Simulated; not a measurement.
# Si2Sb2Se: further runs on a relaxed guess

Aim: for this structure of Si2Sb2Se, see whether it has a gap, which orbitals make up the states near it and how charge is shared.

Computed with an electronic-structure code (DFT PBE, scalar-relativistic, plane waves, PAW, unless a step's input says otherwise).

1 further run of the same task is left out (set aside as unsound or not needed). Runs told in other sessions of the task aren't counted.

**1. The system as given**

The structure is trigonal, space group P-3m1 (No. 164). The conventional cell has a = 3.769 Å, b = 3.769 Å, c = 9.234 Å, α = 90.00°, β = 90.00°, γ = 120.00°. Si (site symmetry 3m) is surrounded by 3 Si at 2.49 Å and 4 Sb at 2.94 to 3.19 Å. Around Sb (site symmetry 3m) lie 4 Si at 2.94 to 3.19 Å and 3 Se at 2.98 Å. Se (site symmetry -3m) is surrounded by 6 Sb at 2.98 Å.

As a file:

```
CELL_PARAMETERS angstrom
3.76926 0.00000 0.00000
-1.88463 3.26427 0.00000
0.00000 0.00000 9.23447
ATOMIC_POSITIONS crystal
Si 0.66667 0.33333 0.56559
Si 0.33333 0.66667 0.43441
Sb 0.66667 0.33333 0.22023
Sb 0.33333 0.66667 0.77977
Se 0.00000 0.00000 0.00000
```

It is the end of an earlier relaxation with the same method, from a database cell with other species swapped in; it needn't be the stable form of this composition. At a tolerance of 0.05 Å it has space group P-3m1 (No. 164); it has 22.72 Å³/atom, an uncorrected energy of +0.22 eV/atom over the elements.

**2. Static run: bands, density of states and charges**

The input, input.yaml:

```yaml
crystal:
  lattice:
    - [3.7692581278, 0.0, 0.0]
    - [-1.8846290639, 3.2642732921, 0.0]
    - [0.0, 0.0, 9.2344736203]
  atoms:
    - { symbol: Si, position: [0.6666666667, 0.3333333333, 0.565589028] }
    - { symbol: Si, position: [0.3333333333, 0.6666666667, 0.434410972] }
    - { symbol: Sb, position: [0.6666666667, 0.3333333333, 0.2202267764] }
    - { symbol: Sb, position: [0.3333333333, 0.6666666667, 0.7797732236] }
    - { symbol: Se, position: [0.0, 0.0, 0.0] }
basis:
  ecutwfc: 420
kpoints:
  mp_grid: { grid: [12, 12, 4] }
  band_path:
    path:
      - [[0.0, 0.0, 0.0], [0.5, 0.0, 0.0], [0.33333333, 0.33333333, 0.0], [0.0, 0.0, 0.0], [0.0, 0.0, 0.5], [0.5, 0.0, 0.5], [0.33333333, 0.33333333, 0.5], [0.0, 0.0, 0.5]]
      - [[0.5, 0.0, 0.5], [0.5, 0.0, 0.0]]
      - [[0.33333333, 0.33333333, 0.5], [0.33333333, 0.33333333, 0.0]]
    npoints: 14
hamiltonian:
  xc: pbe
scf:
  occupations: { method: gaussian, width: 0.1 }
  n_extra_bands: 12
output:
  forces: true
  stress: true
  eigenvalues: true
  populations: true
  dos: { projected: true, de: 0.02, nscf_kmesh: { grid: [15, 15, 5] } }
  bader: true
  write_density: true
  write_potential: true
  elf: true
  volumetric_format: npy
```

Launch:

```console
$ dft run input.yaml --threads 1 --pin off --max-ram 2560MiB --backend cpu --events-out ev --progress --plain --runs-dir out
```

The log of the run:

```text
Warning: RAYON_NUM_THREADS=1 ignored (pool sized by the plan → 1); use --threads N
scf.n_extra_bands = 12 over 27 filled bands (N_el = 54.0): the run solves 39 bands
Engine: dft, aarch64-unknown-linux-gnu
Pseudopotentials: kind: paw
Pseudopotential: Si, paw, valence charge 4, recommended cutoff 420 eV (normal), Si.paw
Pseudopotential: Sb, paw, valence charge 15, recommended cutoff 420 eV (normal), Sb.paw
Pseudopotential: Se, paw, valence charge 16, recommended cutoff 420 eV (normal), Se.paw
Functional definition: PBE
  parameter kappa = 0.804
  parameter beta = 0.06672455060314922
  exchange = pbe_x(kappa = kappa, mu = beta*pi^2/3)
  correlation = pbe_c(beta = beta)
Crystal: 5 atoms, lattice volume = 113.620 Å³
Basis set: ecut = 420 eV, 2227 PW (Γ), exchange–correlation on 54×54×128 points (8 copies of the dense FFT grid, shifted against one another)
Bands: 39, of which v1, the nominal top of the filled ones, is band 27 counted from 1 (26 counted from 0)
Symmetry: 12 space group operations
Space group: P-3m1 (ITA 164), of the structure as read, at distance tolerance 4.8e-5 Å
k-points: 69 of 576
Non-local potential: Si, projectors of the file, l = 0: 2, l = 1: 2, l = 2: 2
Non-local potential: Sb, projectors of the file, l = 0: 2, l = 1: 2, l = 2: 2, l = 3: 2
Non-local potential: Se, projectors of the file, l = 0: 2, l = 1: 2, l = 2: 3, l = 3: 1
PAW form: soft (Blöchl's): semilocal exchange-correlation on the pseudo side does not see the compensation charge
PAW one-centre angular grid: Si, 110 points (default); XC on 64 Gauss nodes
PAW one-centre angular grid: Sb, 590 points (default); XC on 64 Gauss nodes
PAW one-centre angular grid: Se, 590 points (default); XC on 64 Gauss nodes
Initial density: superposition of atomic densities (neutral atoms: chi_scale 0, normalization atom), corrected by the library's trained network
Initial wavefunctions: pseudopotential atomic-orbital guess
Functional: x = pbe(κ = 0.804, μ = 0.2195149727645171), c = pbe(β = 0.06672455060314922)
SCF iter   1: F=—  HF=-19708.604820 eV  |F-HF|=—  |Δ(HF+E_count)|=         —  Δρ=2.51e-3  dr2=3.80e-2  ethr=1.77e-3  ⟨swp⟩=8.2  Hψ=13429  notcnv=0  defer=105
preconditioner: auto → Kerker (q_TF=auto, 2.410 Å⁻¹)  [metal: Δε(μ)=0.015 eV  Ē_g=10.106 eV  σ=0.100 eV  W_gap=0.09  n_scr=36 (ndim 8)  ℏωp=17.1 eV  f_vac=0.000  D(μ)=2.27/eV (n_scr^D=4)]
SCF iter   2: F=—  HF=-19708.600953 eV  |F-HF|=—  |Δ(HF+E_count)|=   3.87e-3  Δρ=1.42e-3  dr2=1.29e-2  ethr=7.04e-5  ⟨swp⟩=1.2  Hψ=3260  notcnv=0  defer=120
SCF iter   3: F=—  HF=-19708.599637 eV  |F-HF|=—  |Δ(HF+E_count)|=   1.32e-3  Δρ=6.18e-4  dr2=2.27e-3  ethr=2.38e-5  ⟨swp⟩=1.3  Hψ=2428  notcnv=0  defer=120
SCF iter   4: F=—  HF=-19708.599330 eV  |F-HF|=—  |Δ(HF+E_count)|=   3.06e-4  Δρ=3.06e-4  dr2=4.53e-4  ethr=4.20e-6  ⟨swp⟩=1.6  Hψ=2454  notcnv=0  defer=120
SCF iter   5: F=—  HF=-19708.599292 eV  |F-HF|=—  |Δ(HF+E_count)|=   3.87e-5  Δρ=1.35e-4  dr2=2.60e-5  ethr=8.40e-7  ⟨swp⟩=3.0  Hψ=3963  notcnv=0  defer=120
SCF iter   6: F=—  HF=-19708.599257 eV  |F-HF|=—  |Δ(HF+E_count)|=   3.50e-5  Δρ=4.56e-5  dr2=6.17e-6  ethr=4.82e-8  ⟨swp⟩=2.0  Hψ=4238  notcnv=0  defer=120
SCF iter   7: F=—  HF=-19708.599254 eV  |F-HF|=—  |Δ(HF+E_count)|=   2.43e-6  Δρ=1.83e-5  dr2=7.36e-7  ethr=1.14e-8  ⟨swp⟩=2.0  Hψ=4238  notcnv=0  defer=120
SCF iter   8: F=-19708.599254 eV  HF=-19708.599254 eV  |F-HF|=2.20e-8  |Δ(HF+E_count)|=   7.95e-8  Δρ=5.96e-6  dr2=8.42e-8  ethr=1.85e-10  ⟨swp⟩=12.6  Hψ=18970  notcnv=0
SCF 1 converged in 8 iterations: F = -19708.599254 eV  dr2 = 8.42e-8
NSCF: frozen V_eff on 129 k-points
NSCF: frozen V_eff on 119 k-points
SCF converged after 8 iterations
Free energy (F): -19708.599254 eV
Harris-Foulkes:  -19708.599254 eV  (|F-HF|=2.20e-8)
Internal energy: -19708.588255 eV  (E = F + TS)
E sigma→0 (E₀):  -19708.593755 eV
Entropy (-TS):   -0.010999 eV (-2.200 meV/atom)
Fermi energy:    9.940753 eV
--- Per-component energies (eV) ---
  E_band       = -669.120531
  E_kinetic    = 609.726206
  E_local      = -6703.074285  (includes V_loc(G=0)·N_el)
  E_nonlocal   = 179.162742
  E_hartree    = 3200.170322
  E_xc         = -491.279395
  E_vxc        = -383.843509  (∫ρ·V_xc dr)
  E_paw        = -12085.156011  (= ΣΔE_a)
  E_vpaw       = -771.422482  (= ΣTr[D̂ρ^β])
  E_aug_tail   = -0.000583  (compensation charges beyond the density's cutoff)
  E_ewald      = -4418.137252
  E_smearing   = -0.010999  (= −TS)
  E_closure    = -0.000000  (closes the sum)
  Σ components = -19708.599254   (vs F -19708.599254, Δ=0.00e0)
--- Forces (eV/Å), atoms counted from 1 ---
  atom   1  Si     0.00000000    -0.00000000     0.00099741
  atom   2  Si    -0.00000000     0.00000000    -0.00099741
  atom   3  Sb     0.00000000    -0.00000000    -0.00176530
  atom   4  Sb    -0.00000000     0.00000000     0.00176530
  atom   5  Se    -0.00000000    -0.00000000     0.00000000
  max |Σ_I F_I| component: 2.17e-19 eV/Å
--- Stress (GPa, compression-positive) ---
        0.019430      -0.000000      -0.000000
       -0.000000       0.019430       0.000000
       -0.000000       0.000000       0.003532
  P = ⅓ Tr σ = 0.0141 GPa (0.141 kbar)
--- Band table (eV; the first three rows and the last of 69) ---
  k-point 0: bands = ["-38.2267", "-38.2084", "-38.2084", "-38.1540", "-38.1540", "-19.4993", "-19.4980", "-19.4770", "-19.4770", "-19.4769", "-19.4769", "-19.4611", "-19.4611", "-19.4610", "-19.4610", "-4.5472", "-2.1493", "-1.4061", "2.0819", "4.1440", "8.4943", "8.4943", "9.1629", "9.1629", "9.5892", "9.7395", "11.7075", "11.8087", "11.8087", "12.0922", "12.0922", "12.7879", "12.7879", "13.1503", "15.1165", "15.4288", "16.6462", "16.6462", "17.1616"]
  k-point 1: bands = ["-38.2267", "-38.2084", "-38.2084", "-38.1540", "-38.1540", "-19.4992", "-19.4981", "-19.4770", "-19.4770", "-19.4769", "-19.4769", "-19.4611", "-19.4611", "-19.4610", "-19.4610", "-4.5313", "-2.4225", "-0.8824", "1.3628", "5.0174", "8.2367", "8.4714", "8.4714", "9.2268", "9.2268", "10.6349", "11.3869", "11.3869", "11.7381", "12.5563", "12.5563", "12.8077", "12.8077", "13.2465", "14.4028", "16.4538", "16.8505", "16.8505", "17.1594"]
  k-point 2: bands = ["-38.2267", "-38.2084", "-38.2084", "-38.1540", "-38.1540", "-19.4991", "-19.4983", "-19.4770", "-19.4770", "-19.4769", "-19.4769", "-19.4611", "-19.4611", "-19.4610", "-19.4610", "-4.5147", "-2.5917", "-0.1930", "0.5326", "6.2909", "6.8913", "8.4510", "8.4510", "9.2927", "9.2927", "10.9511", "11.1641", "11.1641", "11.7772", "12.7115", "12.7115", "12.9482", "12.9482", "13.4125", "13.9983", "16.7718", "16.7718", "17.1948", "17.2795"]
  k-point 68: bands = ["-38.2263", "-38.2086", "-38.2086", "-38.1536", "-38.1536", "-19.4867", "-19.4867", "-19.4851", "-19.4836", "-19.4836", "-19.4833", "-19.4499", "-19.4498", "-19.4498", "-19.4497", "-3.0482", "0.5266", "0.5266", "2.1690", "2.1690", "4.4083", "5.8855", "5.8855", "6.0511", "6.0511", "6.1882", "7.2563", "11.7989", "11.8331", "11.8331", "12.4504", "12.4504", "13.8462", "16.3324", "16.3373", "16.3373", "17.9915", "17.9915", "18.7770"]
--- Löwdin populations: 5 sites ---
  site symbol       q [e]
     0     Si      4.0918
     1     Si      4.0918
     2     Sb     14.6625
     3     Sb     14.6625
     4     Se     16.2301
  spilling = 0.004838 (of n_electrons = 54.000000)
--- Bader charges: 5 sites ---
  site symbol  charge [e]  shift [e]
     0     Si     -0.1032     0.0000
     1     Si     -0.1032     0.0000
     2     Sb      0.3914     0.0000
     3     Sb      0.3914     0.0000
     4     Se     -0.5763     0.0000
  estimated error of the sums over rays = 3.0e-4 e
```

It took 81 s on 1 thread of Arm Neoverse V1, shared host; peak memory 0.61 GiB.

By site:

| atom | Löwdin electrons | Bader charge (e) | Bader volume (Å³) |
| --- | --- | --- | --- |
| Si1 | 4.09 | -0.10 | 19.1 |
| Si2 | 4.09 | -0.10 | 19.1 |
| Sb3 | 14.66 | +0.39 | 25.1 |
| Sb4 | 14.66 | +0.39 | 25.1 |
| Se5 | 16.23 | -0.58 | 25.2 |

The Löwdin counts miss 0.26 of the 54 electrons, which the atomic orbitals do not span, so they are no charges.

From bands.tsv, the levels nearest the Fermi level at the path's corners, in eV from the Fermi level:

| point | band 24 | band 25 | band 26 | band 27 | band 28 | band 29 | band 30 | band 31 |
| --- | --- | --- | --- | --- | --- | --- | --- | --- |
| Γ | -0.78 | -0.35 | -0.20 | 1.77 | 1.87 | 1.87 | 2.15 | 2.15 |
| M | -3.10 | -2.25 | -1.97 | -1.85 | -0.47 | 0.48 | 2.05 | 2.62 |
| K | -4.91 | -1.78 | -1.78 | -0.70 | -0.63 | -0.63 | -0.45 | 4.49 |
| Γ | -0.78 | -0.35 | -0.20 | 1.77 | 1.87 | 1.87 | 2.15 | 2.15 |
| A | -0.65 | -0.65 | 1.01 | 1.22 | 1.22 | 1.84 | 2.77 | 2.77 |
| L | -2.84 | -2.54 | -1.18 | -0.29 | 0.42 | 0.84 | 1.04 | 1.49 |
| H | -3.89 | -3.89 | -3.75 | -2.68 | 1.86 | 1.89 | 1.89 | 2.51 |
| A | -0.65 | -0.65 | 1.01 | 1.22 | 1.22 | 1.84 | 2.77 | 2.77 |
| L | -2.84 | -2.54 | -1.18 | -0.29 | 0.42 | 0.84 | 1.04 | 1.49 |
| M | -3.10 | -2.25 | -1.97 | -1.85 | -0.47 | 0.48 | 2.05 | 2.62 |
| H | -3.89 | -3.89 | -3.75 | -2.68 | 1.86 | 1.89 | 1.89 | 2.51 |
| K | -4.91 | -1.78 | -1.78 | -0.70 | -0.63 | -0.63 | -0.45 | 4.49 |

States per cell in windows of 1 eV, from dos.tsv and pdos.tsv (zero at the Fermi level):

| from | to | total | Si 3s | Si 3p | Sb 5s | Sb 5p | Se 4p |
| --- | --- | --- | --- | --- | --- | --- | --- |
| -8 | -7 | 1.92 | 0.72 | 0.29 | 0.53 | 0.21 | 0.11 |
| -7 | -6 | 0.48 | 0.23 | 0.15 | 0.01 | 0.08 | 0.01 |
| -6 | -5 | 1.62 | 0.23 | 0.30 | 0.06 | 0.57 | 0.44 |
| -5 | -4 | 2.63 | 0.15 | 0.68 | 0.12 | 0.91 | 0.72 |
| -4 | -3 | 2.71 | 0.14 | 0.79 | 0.14 | 0.81 | 0.78 |
| -3 | -2 | 3.16 | 0.11 | 1.05 | 0.14 | 0.82 | 0.96 |
| -2 | -1 | 2.54 | 0.09 | 0.79 | 0.17 | 0.69 | 0.71 |
| -1 | 0 | 2.08 | 0.12 | 0.48 | 0.09 | 0.99 | 0.29 |
| 0 | 1 | 2.44 | 0.21 | 0.46 | 0.06 | 1.25 | 0.28 |
| 1 | 2 | 3.01 | 0.28 | 0.62 | 0.06 | 1.35 | 0.42 |
| 2 | 3 | 2.88 | 0.17 | 0.74 | 0.04 | 1.22 | 0.36 |
| 3 | 4 | 2.75 | 0.14 | 0.89 | 0.03 | 0.83 | 0.22 |
| 4 | 5 | 2.93 | 0.08 | 1.03 | 0.02 | 0.66 | 0.16 |
| 5 | 6 | 2.72 | 0.05 | 0.99 | 0.01 | 0.42 | 0.09 |

Below -8 eV lie 37 or so more states.

Density in a lattice plane of the grid's cell (edges 3.77 and 9.23 Å, at 0.333 of the third edge), which holds Si and Sb.

Values in e/Å³, 12 rows by 6 columns:
```
 0.18  0.28  0.18  0.06  0.03  0.06
 0.20  0.32  0.21  0.08  0.05  0.08
 0.24  0.35  0.24  0.13  0.10  0.13
 0.17  0.15  0.17  0.27  0.33  0.27
 0.21  0.11  0.21  0.34  0.10  0.35
 0.26  0.20  0.26  0.39  0.30  0.39
 0.21  0.22  0.21  0.18  0.18  0.18
 0.17  0.14  0.17  0.31  0.46  0.30
 0.24  0.10  0.25  2.23 13.15  2.10
 0.20  0.10  0.21  1.23  5.46  1.18
 0.18  0.20  0.18  0.18  0.22  0.18
 0.25  0.42  0.25  0.09  0.05  0.09
```
Columns run along the first of these edges and rows up along the second, over one cell in 6 and 12 even steps from the bottom left corner. Atoms in the plane (fractional): Si at (0.67, 0.57), Sb at (0.67, 0.22).

ELF in the same plane.

Ten even steps from '0' (0.00) to '9' (0.77):
```
6887410013
4554210002
4554310012
5555421114
5555533234
5555567766
5334799998
6225885569
8447975569
8768996589
8778775567
6776532234
5555543344
5435543345
5325530014
5224520014
4223543245
4454444444
6887422223
7998510014
```
Columns run along the first of these edges and rows up along the second, over one cell in 10 and 20 even steps from the bottom left corner. Atoms in the plane (fractional): Si at (0.67, 0.57), Sb at (0.67, 0.22).

Both are smooth fields of the valence electrons: close to the nuclei they are not physical.

Maxima of ELF outside the ion cores: 0.89 on the Si–Si line, 1.0 Å from Si; 0.80 beside Se, off the lines to its neighbours, 0.9 Å from Se; 0.80 in the shell around Se, 0.8 Å from Se.

**3. Variant: mixing.algorithm msr1, mixing.beta 0.7**

The input, input.yaml:

```yaml
crystal:
  lattice:
    - [3.7692581278, 0.0, 0.0]
    - [-1.8846290639, 3.2642732921, 0.0]
    - [0.0, 0.0, 9.2344736203]
  atoms:
    - { symbol: Si, position: [0.6666666667, 0.3333333333, 0.565589028] }
    - { symbol: Si, position: [0.3333333333, 0.6666666667, 0.434410972] }
    - { symbol: Sb, position: [0.6666666667, 0.3333333333, 0.2202267764] }
    - { symbol: Sb, position: [0.3333333333, 0.6666666667, 0.7797732236] }
    - { symbol: Se, position: [0.0, 0.0, 0.0] }
basis:
  ecutwfc: 420
kpoints:
  mp_grid: { grid: [12, 12, 4] }
hamiltonian:
  xc: pbe
scf:
  occupations: { method: gaussian, width: 0.1 }
  mixing: { algorithm: msr1, beta: 0.7 }
output:
  forces: true
  eigenvalues: true
  stress: true
```

Launch:

```console
$ dft run input.yaml --threads 1 --pin off --max-ram 2560MiB --backend cpu --events-out ev --progress --plain --runs-dir out
```

The log of the run (excerpt; [...] marks lines left out):

```text
Warning: RAYON_NUM_THREADS=1 ignored (pool sized by the plan → 1); use --threads N
[...]
[... 5 set-up lines as earlier in the session ...]
[...]
Crystal: 5 atoms, lattice volume = 113.620 Å³
Basis set: ecut = 420 eV, 2227 PW (Γ), exchange–correlation on 54×54×128 points (8 copies of the dense FFT grid, shifted against one another)
Bands: 33, of which v1, the nominal top of the filled ones, is band 27 counted from 1 (26 counted from 0)
[... 2 set-up lines as earlier in the session ...]
k-points: 69 of 576
[...]
SCF iter   1: F=—  HF=-19708.604979 eV  |F-HF|=—  |Δ(HF+E_count)|=         —  Δρ=2.48e-3  dr2=3.57e-2  ethr=1.77e-3  ⟨swp⟩=6.9  Hψ=10088  notcnv=0
[...]
SCF iter   8: F=-19708.599254 eV  HF=-19708.599254 eV  |F-HF|=2.52e-8  |Δ(HF+E_count)|=   7.12e-9  Δρ=5.52e-6  dr2=8.55e-8  ethr=1.85e-10  ⟨swp⟩=7.4  Hψ=10524  notcnv=0
[...]
SCF converged after 8 iterations
Free energy (F): -19708.599254 eV
[...]
E sigma→0 (E₀):  -19708.593755 eV
Entropy (-TS):   -0.010999 eV (-2.200 meV/atom)
Fermi energy:    9.940755 eV
[...]
--- Forces (eV/Å), atoms counted from 1 ---
  atom   1  Si     0.00000000    -0.00000000     0.00100130
  atom   2  Si     0.00000000     0.00000000    -0.00100130
  atom   3  Sb     0.00000000    -0.00000000    -0.00176599
  atom   4  Sb    -0.00000000     0.00000000     0.00176599
  atom   5  Se    -0.00000000    -0.00000000     0.00000000
[...]
--- Stress (GPa, compression-positive) ---
        0.019425      -0.000000      -0.000000
       -0.000000       0.019425       0.000000
       -0.000000       0.000000       0.003561
  P = ⅓ Tr σ = 0.0141 GPa (0.141 kbar)
--- Band table (eV; the first three rows and the last of 69) ---
[...]
```

It took 15 s on 1 thread of Arm Neoverse V1, shared host; peak memory 0.48 GiB.

| run | ending | energy change | pressure (GPa) | gap (eV) | force (eV/Å) | cycles | time |
| --- | --- | --- | --- | --- | --- | --- | --- |
| step 2 | converged | 0 | 0.0 | 0.00 | 0.00 | 8 | 81 s |
| variant | converged | 0.0 meV/atom | 0.0 | 0.00 | 0.00 | 8 | 15 s |

Energy and cycle count are those of the reference, so the change (mixing) left the result and the number of cycles as they were.

**4. What came out**

| quantity | value |
| --- | --- |
| gap | none (metal) |
| states at the Fermi level | 2.66 per eV per cell |
| Bader charges | Si -0.10, Sb +0.39, Se -0.58 e |

**Reading.** Bands cross the Fermi level: a metal at this level of theory. Of the projected weight within 0.25 eV of the Fermi level, the largest part is Sb 5p (57 %) and Si 3p (20 %). Bader charges go up to 0.6 e. These runs have no spin-orbit coupling; with Sb it would split and shift bands.
